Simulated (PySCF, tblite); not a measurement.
# C₆H₁₂GeSe: geometry, infrared bands and NMR shifts

Wanted: the infrared bands and NMR shifts of C₆H₁₂GeSe (`[SeH][C@@H]1C[C@H]2C[C@H](C2)[GeH2]1`), by calculation.

Computed with tblite 0.8.0 and PySCF 2.14.0, with density-fitted response routines of our own, on a single molecule in the gas phase. Atoms count from 0, in the outputs and in this text.

### Step 1. The starting structure

20 atoms, charge 0, multiplicity 1; geometry from: force field or distance geometry start.

Bonds of the start (Å): Se0–C1 1.96, C1–C2 1.55, C2–C3 1.57, C3–C4 1.54, C4–C5 1.52, C5–C6 1.53, C5–Ge7 1.96, Ge7–C1 1.98, C6–C3 1.53, Se0–H8 1.54, C1–H9 1.12, C2–H10 1.11, C2–H11 1.11, C3–H12 1.10, C4–H13 1.11, C4–H14 1.10, C5–H15 1.12, C6–H16 1.11, C6–H17 1.11, Ge7–H18 1.55, Ge7–H19 1.55.

### Step 2. Geometry optimisation with GFN2-xTB

What the job is given:

```
{"job": {"kind": "relax", "xc": "GFN2-xTB", "basis": "xTB"}, "charge": 0, "multiplicity": 1}
Se     3.253900    -0.190000     0.256900
C      1.375400    -0.753800     0.256100
C      0.743900    -0.604900    -1.151800
C     -0.758100    -0.143100    -1.190300
C     -1.562800    -0.764500    -0.027500
C     -1.274100     0.498600     0.769400
C     -0.906300     1.221700    -0.524400
Ge     0.416900     0.192300     1.707400
H      2.851400     1.260300    -0.057100
H      1.363900    -1.836600     0.540800
H      1.313700     0.126400    -1.759900
H      0.808900    -1.577600    -1.684200
H     -1.247300    -0.224700    -2.169300
H     -2.638100    -0.837200    -0.293900
H     -1.168800    -1.708800     0.378700
H     -2.118000     0.926400     1.364100
H      0.015700     1.846500    -0.490700
H     -1.779800     1.770500    -0.931200
H      0.211500    -0.728200     2.940600
H      1.093100     1.537600     2.063500
```

Launch:

```
$ OMP_NUM_THREADS=1 python probes_run.py task.json out
```

The driver reads the jobs from task.json and runs them one after another.

Output:

```text
step      E/eV     max force
  0    -653.52529    1.152
  1    -653.65142    0.768
  2    -653.72175    0.568
  3    -653.74915    0.379
  4    -653.76540    0.362
  5    -653.77933    0.267
  6    -653.78963    0.273
  7    -653.79585    0.211
  8    -653.80009    0.172
  9    -653.80377    0.170
 10    -653.80720    0.129
 11    -653.80987    0.125
 12    -653.81170    0.087
 13    -653.81295    0.088
 14    -653.81390    0.070
 15    -653.81479    0.070
 16    -653.81571    0.084
 17    -653.81666    0.083
 18    -653.81754    0.062
 19    -653.81825    0.066
 20    -653.81879    0.057
 21    -653.81929    0.061
 22    -653.81981    0.058
 23    -653.82033    0.070
 24    -653.82081    0.063
 25    -653.82123    0.061
 26    -653.82156    0.055
 27    -653.82182    0.039
 28    -653.82201    0.037
 29    -653.82218    0.042
 30    -653.82236    0.043
 31    -653.82258    0.044
 32    -653.82283    0.048
 33    -653.82312    0.048
 34    -653.82346    0.049
 35    -653.82392    0.061
 36    -653.82460    0.069
 37    -653.82562    0.089
 38    -653.82697    0.109
 39    -653.82831    0.101
 40    -653.82947    0.098
 41    -653.83073    0.093
 42    -653.83205    0.100
 43    -653.83343    0.134
 44    -653.83496    0.137
 45    -653.83663    0.113
 46    -653.83829    0.104
 47    -653.83979    0.093
 48    -653.84089    0.068
 49    -653.84165    0.106
 50    -653.84213    0.082
 51    -653.84290    0.052
 52    -653.84345    0.040
 53    -653.84374    0.033
 54    -653.84400    0.033
 55    -653.84424    0.033
 56    -653.84438    0.030
 57    -653.84447    0.018
 58    -653.84454    0.019
 59    -653.84463    0.021
 60    -653.84474    0.034
 61    -653.84488    0.040
 62    -653.84502    0.030
 63    -653.84512    0.019
 64    -653.84520    0.019
 65    -653.84526    0.021
 66    -653.84531    0.016
 67    -653.84535    0.016
 68    -653.84539    0.015
 69    -653.84543    0.019
 70    -653.84547    0.018
 71    -653.84551    0.011
 72    -653.84553    0.012
 73    -653.84555    0.011
 74    -653.84557    0.016
 75    -653.84560    0.016
 76    -653.84564    0.016
 77    -653.84567    0.014
 78    -653.84569    0.012
 79    -653.84572    0.011
 80    -653.84574    0.011
 81    -653.84576    0.014
 82    -653.84579    0.012
 83    -653.84581    0.011
 84    -653.84583    0.008
```

Along the way: (not every step is listed)

| step | energy from step 0 (eV) | largest force (eV/Å) |
| --- | --- | --- |
| 0 | 0.0000 | 1.1517 |
| 1 | -0.1261 | 0.7683 |
| 2 | -0.1965 | 0.5680 |
| 3 | -0.2239 | 0.3789 |
| 4 | -0.2401 | 0.3620 |
| 5 | -0.2540 | 0.2674 |
| 6 | -0.2643 | 0.2732 |
| 7 | -0.2706 | 0.2107 |
| 8 | -0.2748 | 0.1723 |
| 15 | -0.2895 | 0.0704 |
| 22 | -0.2945 | 0.0580 |
| 29 | -0.2969 | 0.0422 |
| 36 | -0.2993 | 0.0695 |
| 43 | -0.3081 | 0.1339 |
| 50 | -0.3168 | 0.0823 |
| 57 | -0.3192 | 0.0179 |
| 64 | -0.3199 | 0.0194 |
| 71 | -0.3202 | 0.0112 |
| 78 | -0.3204 | 0.0115 |
| 79 | -0.3204 | 0.0112 |
| 80 | -0.3204 | 0.0114 |
| 81 | -0.3205 | 0.0142 |
| 82 | -0.3205 | 0.0116 |
| 83 | -0.3205 | 0.0106 |
| 84 | -0.3205 | 0.0079 |

Distances of close pairs at the start and the end, largest changes first:

| bond | before (Å) | after (Å) | change (Å) |
| --- | --- | --- | --- |
| Se0–H8 | 1.538 | 1.448 | -0.089 |
| Ge7–H18 | 1.553 | 1.507 | -0.046 |
| C2–C3 | 1.572 | 1.532 | -0.040 |
| Ge7–H19 | 1.547 | 1.509 | -0.039 |
| C5–H15 | 1.118 | 1.088 | -0.029 |
| C1–H9 | 1.120 | 1.095 | -0.025 |
| C5–Ge7 | 1.958 | 1.980 | +0.022 |
| C1–C2 | 1.550 | 1.529 | -0.022 |

The next job starts from the end point, and lists it.

### Step 3. Infrared spectrum with GFN2-xTB

What the job is given:

```
{"job": {"kind": "ir", "xc": "GFN2-xTB", "basis": "xTB"}, "charge": 0, "multiplicity": 1}
Se     3.288482    -0.573113     0.254597
C      1.315445    -0.753328     0.239935
C      0.747780    -0.471169    -1.151088
C     -0.750549    -0.151395    -1.163841
C     -1.564326    -0.804098    -0.036801
C     -1.339847     0.471800     0.789041
C     -1.066644     1.210171    -0.528348
Ge     0.423113     0.305293     1.674925
H      3.292787     0.873506     0.181538
H      1.181590    -1.812082     0.483199
H      1.269466     0.385223    -1.591032
H      0.947971    -1.330969    -1.797237
H     -1.134160    -0.299867    -2.176192
H     -2.608837    -0.929807    -0.319666
H     -1.193378    -1.746954     0.366338
H     -2.168798     0.823369     1.400011
H     -0.259223     1.947011    -0.533185
H     -1.961843     1.665915    -0.949524
H      0.480462    -0.440257     2.982846
H      1.095360     1.641428     1.871448
```

Output:

```text
mode    cm-1     km/mol
  1      61.5      0.30
  2     120.9      0.08
  3     184.9      2.40
  4     192.6     13.14
  5     205.0      0.34
  6     268.7      3.22
  7     298.8      5.70
  8     356.7      0.70
  9     409.1     20.54
 10     469.8     39.10
 11     499.1     21.41
 12     552.1      2.30
 13     594.9     13.63
 14     625.6    184.35
 15     682.1     86.57
 16     721.8     27.24
 17     808.3     84.69
 18     823.9    106.94
 19     851.9      0.24
 20     872.0      1.28
 21     916.2      3.86
 22     996.8      2.61
 23    1006.9      0.98
 24    1010.6      2.34
 25    1031.7      6.58
 26    1042.6      2.24
 27    1063.4      0.44
 28    1101.1      1.77
 29    1125.3      5.82
 30    1147.4      2.17
 31    1170.7      1.61
 32    1186.8      8.97
 33    1215.7      2.24
 34    1235.6      0.75
 35    1244.1      1.53
 36    1258.7      0.99
 37    1277.7      2.05
 38    1303.9      8.50
 39    1347.6      2.17
 40    1476.5      1.68
 41    1488.2      3.07
 42    1494.1      1.21
 43    1920.4    235.99
 44    1991.7    213.84
 45    2023.0    640.04
 46    2905.5     13.51
 47    2930.9      7.78
 48    2936.2     70.29
 49    2943.9     36.73
 50    2958.6     49.16
 51    2966.7     46.91
 52    2969.3     68.83
 53    2993.3     38.81
 54    2998.9    102.73
```

The strongest bands and the atoms that carry them (share of the mass-weighted mode):

| cm⁻¹ | km/mol | atoms |
| --- | --- | --- |
| 626 | 184.3 | H19 61 %, H18 14 %, C1 11 % |
| 682 | 86.6 | C1 50 %, H8 11 % |
| 808 | 84.7 | C3 20 %, H19 17 %, H18 15 %, C5 14 % |
| 824 | 106.9 | H19 33 %, H18 31 % |
| 1920 | 236.0 | H19 57 %, H18 42 % |
| 1992 | 213.8 | H18 51 %, H19 36 %, H8 11 % |
| 2023 | 640.0 | H8 87 % |
| 2999 | 102.7 | H13 57 %, H17 27 % |

### Step 4. NMR shieldings: PBE0/pcSseg-1

The job, as its differences from that of step 3:

```diff
@@ -1,2 +1,2 @@
-{"job": {"kind": "ir", "xc": "GFN2-xTB", "basis": "xTB"}, "charge": 0, "multiplicity": 1}
+{"job": {"kind": "nmr", "xc": "PBE0", "basis": "pcSseg-1"}, "charge": 0, "multiplicity": 1}
 Se     3.288482    -0.573113     0.254597
```

Level: GIAO PBE0/pcSseg-1 NMR shielding, non-relativistic, gas phase.

Output:

```text
coarse grid: 75496 points
cycle   1  E = -4712.9591992700  dE = -6.467e-01  |g| = 1.111e+00  |ddm| = 4.302e+00
cycle   2  E = -4712.9201140398  dE =  3.909e-02  |g| = 1.026e+00  |ddm| = 1.127e+00
cycle   3  E = -4713.0343144474  dE = -1.142e-01  |g| = 2.143e-01  |ddm| = 8.574e-01
cycle   4  E = -4713.0429533877  dE = -8.639e-03  |g| = 7.332e-02  |ddm| = 2.706e-01
cycle   5  E = -4713.0441855348  dE = -1.232e-03  |g| = 1.678e-02  |ddm| = 8.521e-02
cycle   6  E = -4713.0442316820  dE = -4.615e-05  |g| = 3.342e-03  |ddm| = 1.634e-02
cycle   7  E = -4713.0442337248  dE = -2.043e-06  |g| = 1.416e-03  |ddm| = 4.573e-03
final grid: 157824 points
cycle   8  E = -4713.0442245067  dE =  5.540e-07  |g| = 2.107e-03  |ddm| = 4.325e-03
cycle   9  E = -4713.0442228258  dE =  1.681e-06  |g| = 3.302e-03  |ddm| = 5.391e-03
cycle  10  E = -4713.0442256349  dE = -2.809e-06  |g| = 1.936e-04  |ddm| = 3.330e-03
cycle  11  E = -4713.0442256424  dE = -7.461e-09  |g| = 3.078e-05  |ddm| = 2.117e-04
cycle  12  E = -4713.0442256426  dE = -2.337e-10  |g| = 6.667e-06  |ddm| = 4.140e-05
converged SCF energy = -4713.0442256426

GIAO shielding tensors (ppm)
atom      isotropic    diamagn.    paramagn.     s11        s22        s33       span
  0 Se    1672.815    2995.730   -1322.915   1306.240   1461.357   2250.850    944.610
  1 C      166.042     245.950     -79.908    146.247    169.237    182.641     36.393
  2 C      136.990     242.554    -105.564    112.947    132.404    165.619     52.673
  3 C      150.948     247.038     -96.091    140.564    154.509    157.769     17.205
  4 C      161.284     249.472     -88.188    150.159    163.623    170.070     19.910
  5 C      164.758     251.032     -86.273    152.017    168.087    174.171     22.153
  6 C      149.996     249.252     -99.256    133.240    156.423    160.325     27.085
  7 Ge    1404.885    2753.639   -1348.753   1298.836   1406.387   1509.433    210.597
  8 H       29.803      29.165       0.638     20.393     28.371     40.645     20.252
  9 H       29.446      30.200      -0.754     24.281     28.690     35.367     11.086
 10 H       29.704      30.061      -0.357     23.980     31.743     33.388      9.408
 11 H       28.740      29.438      -0.699     23.118     28.386     34.715     11.596
 12 H       29.427      31.296      -1.870     23.388     28.322     36.570     13.182
 13 H       29.338      30.868      -1.530     25.996     26.234     35.786      9.790
 14 H       29.987      30.950      -0.963     24.790     29.265     35.905     11.115
 15 H       29.842      31.740      -1.898     24.439     27.212     37.873     13.434
 16 H       30.210      30.639      -0.429     25.519     29.213     35.898     10.379
 17 H       28.979      31.007      -2.027     25.764     26.154     35.021      9.257
 18 H       27.157      28.913      -1.757     20.798     21.671     39.001     18.202
 19 H       27.699      29.309      -1.610     21.278     23.600     38.221     16.943
```

Wall time 3.1 min (1 thread of Intel Xeon at 2.50GHz, shared host); peak memory 1.1 GiB.

Shifts follow as δ = σ(reference) − σ, with reference shieldings (ppm) from runs at the same level and on the same kind of geometry: 1H TMS 31.72, 13C TMS 186.9, 77Se Me2Se 1758, 73Ge GeMe4 1331. The references are single molecules in the gas phase.

| atoms | environment | σ (ppm) | δ (ppm) |
| --- | --- | --- | --- |
| C2 | sp3 CH2 in a ring | 137.0 | 49.9 |
| C6 | sp3 CH2 in a ring | 150.0 | 36.9 |
| C3 | sp3 CH in a ring | 150.9 | 36.0 |
| C4 | sp3 CH2 in a ring | 161.3 | 25.6 |
| C5 | sp3 CH bonded to Ge | 164.8 | 22.2 |
| C1 | sp3 CH bonded to Ge and Se | 166.0 | 20.9 |
| H18 | hydrogen on a germanium bonded to 2 C, in a 6-membered ring | 27.16 | 4.56 |
| H19 | hydrogen on a germanium bonded to 2 C, in a 6-membered ring | 27.70 | 4.02 |
| H11 | hydrogen on an sp3 CH2 in a ring | 28.74 | 2.98 |
| H17 | hydrogen on an sp3 CH2 in a ring | 28.98 | 2.74 |
| H13 | hydrogen on an sp3 CH2 in a ring | 29.34 | 2.38 |
| H12 | hydrogen on an sp3 CH in a ring | 29.43 | 2.29 |
| H9 | hydrogen on an sp3 CH bonded to Ge and Se | 29.45 | 2.27 |
| H10 | hydrogen on an sp3 CH2 in a ring | 29.70 | 2.01 |
| H8 | hydrogen on a selenium bonded to C | 29.80 | 1.91 |
| H15 | hydrogen on an sp3 CH bonded to Ge | 29.84 | 1.88 |
| H14 | hydrogen on an sp3 CH2 in a ring | 29.99 | 1.73 |
| H16 | hydrogen on an sp3 CH2 in a ring | 30.21 | 1.51 |
| Se0 | selenium bonded to C, H | 1673 | 85 |
| Ge7 | germanium bonded to 2 C, 2 H, in a 6-membered ring | 1405 | -74 |

Charges from the same density, by scheme (e):

| atoms | Mulliken | IAO | Hirshfeld | ESP fit |
| --- | --- | --- | --- | --- |
| Se0 | -0.09 | -0.01 | -0.02 | -0.25 |
| C1 | -0.65 | -0.44 | -0.11 | -0.08 |
| C2 | 0.00 | -0.25 | -0.08 | -0.62 |
| C3 | -0.33 | -0.11 | -0.03 | 0.76 |
| C4 | -0.07 | -0.27 | -0.08 | -0.75 |
| C5 | -0.50 | -0.34 | -0.11 | 0.56 |
| C6 | -0.09 | -0.26 | -0.08 | -0.79 |
| Ge7 | 0.53 | 0.61 | 0.32 | -0.19 |

Mayer bond orders: Se0–C1 1.03, C1–C2 0.92, C2–C3 1.01, C3–C4 0.97, C4–C5 0.95, C5–C6 0.95, C5–Ge7 0.88, Ge7–C1 0.83, C6–C3 0.97.

Ring of atoms C1, C2, C3, C4, C5, Ge7: NICS(0) -1.9, NICS(1) -3.2, NICS(1)zz 1.6 ppm (means of both faces).

Ring of atoms C3, C4, C5, C6: NICS(0) -2.1, NICS(1) -1.3, NICS(1)zz -2.5 ppm (means of both faces).

The two faces differ (NICS(1)zz 0.7 and -5.7 ppm).

Orbitals, density, ELF and potential are computed afterwards from the orbital file.

Frontier orbitals at PBE0/pcSseg-1, with the share of their density that lies nearest to each atom:

| orbital | energy (eV) | lies on |
| --- | --- | --- |
| HOMO | -6.28 | Se0 72 %; H8 9 % |
| LUMO | 0.10 | Se0 34 %; H8 16 %; C1 12 % |

ELF in a plane through or near 7 of the atoms.

Ten even steps from ' ' (0.00) to '@' (1.00):
```
                                                        
                                                        
                                                        
                    ......                              
                  ..::----::..    ::++++..              
                  ::--::..::--::--%%@@@@%%              
        ....      ::..++++--==####@@@@@@%%..            
    ..++####**::  ....==**--**%%..==%%##::              
    --##%%%%%%++..::++::..::****::--++..                
  ..==##%%**--==++**##%%**..  ::==++::                  
    --**++==**--**##++##**::::--++==......              
    --**##::==::**==**%%==**%%::::++::                  
    --**%%%%##%%**..--==**::@@--::##++..                
    ::**%%@@@@%%--  ::****++==++@@@@@@##                
      ::++####==    ::##%%**  ::@@@@@@%%                
                    ..==**--    --%%##::                
                                                        
                                                        
                                                        
                                                        
```
The map spans 11.8 Å across and 10.5 Å up, centred on the molecule. Atoms in the plane (x, y in Å): Se0 (-3.3, -0.4), C2 (-0.6, -1.3), C3 (0.9, -1.0), C5 (1.2, 1.1), Ge7 (-0.7, 1.6), H12 (1.5, -2.0), H15 (1.9, 1.9).

log10 of the density (e/Å³) in the same plane.

Ten even steps from ' ' (-4.0) to '@' (1.9):
```
                                                        
                    ........                            
                ..::::::::::::....                      
              ..::----------::::::::......              
            ..::--====++++====----------::..            
        ....::::--==++****++++++++++++++==::..          
    ..::::------==++**%%@@##********##++==--..          
  ..::--==========++**%%@@##****####**++==--..          
..::--==++++++++++++************####**++==--::          
..--==++******************++++******++++==--::..        
::--==++**%%@@%%**********++++******++++==--::..        
..--==++**##%%##********##****##%%**++==----::..        
..::--==++******++++++**@@########**++==--::..          
..::--====++++++====++**##********##**==--::            
  ..::::----==------==++**++====++++++==::..            
      ..::::::::::::--======------==--::..              
                ....::::::::::::::::....                
                    ..........                          
                                                        
                                                        
```
The map spans 11.8 Å across and 10.5 Å up, centred on the molecule. Atoms in the plane (x, y in Å): Se0 (-3.3, -0.4), C2 (-0.6, -1.3), C3 (0.9, -1.0), C5 (1.2, 1.1), Ge7 (-0.7, 1.6), H12 (1.5, -2.0), H15 (1.9, 1.9).

On the surface of density 0.002 e/bohr³ the electrostatic potential runs from -1.01 V near Se0 to 0.86 V near H9.

### Step 5. Summary of results

| quantity | value |
| --- | --- |
| strongest single infrared mode (GFN2-xTB) | 2023 cm⁻¹, 640 km/mol |
| zero-point energy (GFN2-xTB) | 97.6 kcal/mol |
| 13C shifts against TMS (PBE0/pcSseg-1) | 49.9, 36.9, 36.0, 25.6, 22.2, 20.9 ppm |
| 1H shifts against TMS (PBE0/pcSseg-1) | 4.56, 4.02, 2.98, 2.74, 2.38, 2.29, 2.27, 2.01, 1.91, 1.88, 1.73, 1.51 ppm |
| 77Se shifts against Me2Se (PBE0/pcSseg-1) | 85 ppm |
| 73Ge shifts against GeMe4 (PBE0/pcSseg-1) | -74 ppm |
| surface potential, least and greatest | -1.01 V and 0.86 V |

In words: Relaxing lowered the energy by 0.321 eV in 84 steps; the close pair that moved most is Se0–H8, from 1.538 to 1.448 Å. No mode is imaginary among the 54: a minimum at this level. The strongest single mode, at 2023 cm⁻¹, moves mainly H8. Unscaled tight-binding wavenumbers are off by several per cent, some by more. Its intensities can rank the bands wrongly. At PBE0/pcSseg-1: The largest span, 945 ppm, is at Se0, where the paramagnetic term is -1323 ppm. Spin-orbit coupling is left out, which matters for shieldings and couplings at and beside the heavy atoms.
